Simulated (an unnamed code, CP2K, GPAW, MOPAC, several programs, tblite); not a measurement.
TePb2S (ordering on rocksalt) from semi-empirical methods to plane-wave DFT

TePb2S, ordered on the rocksalt lattice (R-3m) with 4 atoms a cell, relaxed with r2SCAN in the unnamed code, was computed with several methods. The symmetry is R-3m (No. 166, trigonal); a = 4.422 Å, c = 21.616 Å in the conventional setting, 30.51 Å³ an atom. Around S lie 6 Pb at 3.02 Å; around Te lie 6 Pb at 3.23 Å; around Pb lie 3 S at 3.02 Å and 3 Te at 3.23 Å. These are computed values for a spin-unpolarised cell that may be hypothetical; none is a measurement.

```
S Te Pb
1.0
     2.21121    1.27664    7.20540
    -2.21121    1.27664    7.20540
     0.00000   -2.55328    7.20540
S Te Pb
1 1 2
Direct
  0.00000 0.00000 0.00000
  0.50000 0.50000 0.50000
  0.25849 0.25849 0.25849
  0.74151 0.74151 0.74151
```

Gaps and times are for a single point on this cell; volume and bulk modulus come from each method's own relaxation or energy curve at fixed shape, which is too stiff where a cell has free coordinates or axes. Times are rough, from shared hosts (Arm Neoverse V2), and each method has its own mesh and cell size. A double dagger marks a value from a curve with shape and coordinates held. PM6 (MOPAC), PM7 (MOPAC), GFN1-xTB (tblite), GFN2-xTB (tblite) treat a cluster of cells at its zone centre, which samples few k points: where these miss a band edge, the gap comes out too large for that reason alone. Gaps from k meshes are read at a limited set of points (mesh, symmetry points, PBE's band edges), so each method's own least gap may be somewhat smaller. xTB and the PM methods were fitted mostly to molecules, and can miss a solid's gap by electronvolts. Minimal bases can be far off for gaps. 

```json
{"method": "light PBE (260 eV and a coarse mesh)", "kind": "light plane-wave", "gap (eV)": "0.63 i", "own volume (Å³/atom)": "–", "bulk modulus (GPa)": "–", "atoms computed": "4", "processor time": "1.8 s"}
{"method": "GFN1-xTB (tblite)", "kind": "tight binding", "gap (eV)": "1.54", "own volume (Å³/atom)": "–", "bulk modulus (GPa)": "–", "atoms computed": "108", "processor time": "–"}
{"method": "PBE/single zeta (GPAW)", "kind": "small basis", "gap (eV)": "0.61 d", "own volume (Å³/atom)": "–", "bulk modulus (GPa)": "–", "atoms computed": "4", "processor time": "–"}
{"method": "GFN2-xTB (tblite)", "kind": "tight binding", "gap (eV)": "2.05", "own volume (Å³/atom)": "–", "bulk modulus (GPa)": "–", "atoms computed": "108", "processor time": "–"}
{"method": "PM6 (MOPAC)", "kind": "semi-empirical", "gap (eV)": "3.76", "own volume (Å³/atom)": "–", "bulk modulus (GPa)": "–", "atoms computed": "108", "processor time": "–"}
{"method": "PM7 (MOPAC)", "kind": "semi-empirical", "gap (eV)": "6.41", "own volume (Å³/atom)": "–", "bulk modulus (GPa)": "–", "atoms computed": "108", "processor time": "–"}
{"method": "PBE", "kind": "semilocal", "gap (eV)": "0.61 i", "own volume (Å³/atom)": "31.01", "bulk modulus (GPa)": "–", "atoms computed": "4", "processor time": "13 s"}
{"method": "PBE/SZV (CP2K)", "kind": "small basis", "gap (eV)": "0.31 i", "own volume (Å³/atom)": "30.06‡", "bulk modulus (GPa)": "–", "atoms computed": "4", "processor time": "–"}
{"method": "r2SCAN", "kind": "semilocal", "gap (eV)": "0.88 i", "own volume (Å³/atom)": "30.51", "bulk modulus (GPa)": "–", "atoms computed": "4", "processor time": "28 s"}
{"method": "PBE/DZVP (CP2K)", "kind": "small basis", "gap (eV)": "0.59 i", "own volume (Å³/atom)": "31.01‡", "bulk modulus (GPa)": "–", "atoms computed": "4", "processor time": "–"}
```

Against r2SCAN (0.88 eV) and with closed or daggered gaps left aside, the nearest gap at the points sampled is that of light PBE (260 eV and a coarse mesh) (-0.25 eV) and the farthest that of PM7 (MOPAC) (+5.53 eV). r2SCAN is only a yardstick of convenience: semilocal gaps usually lie below measured ones, which GLLB-SC and hybrids aim to mend.

Volumes against r2SCAN's: PBE +1.6 %.

Runs without a result: GLLB-SC (GPAW) (single point, out of time).

Spin-orbit coupling is left out; in compounds of Pb, Bi, Tl or Hg it can lower a gap by up to about 1 eV, split its edges or invert the bands.
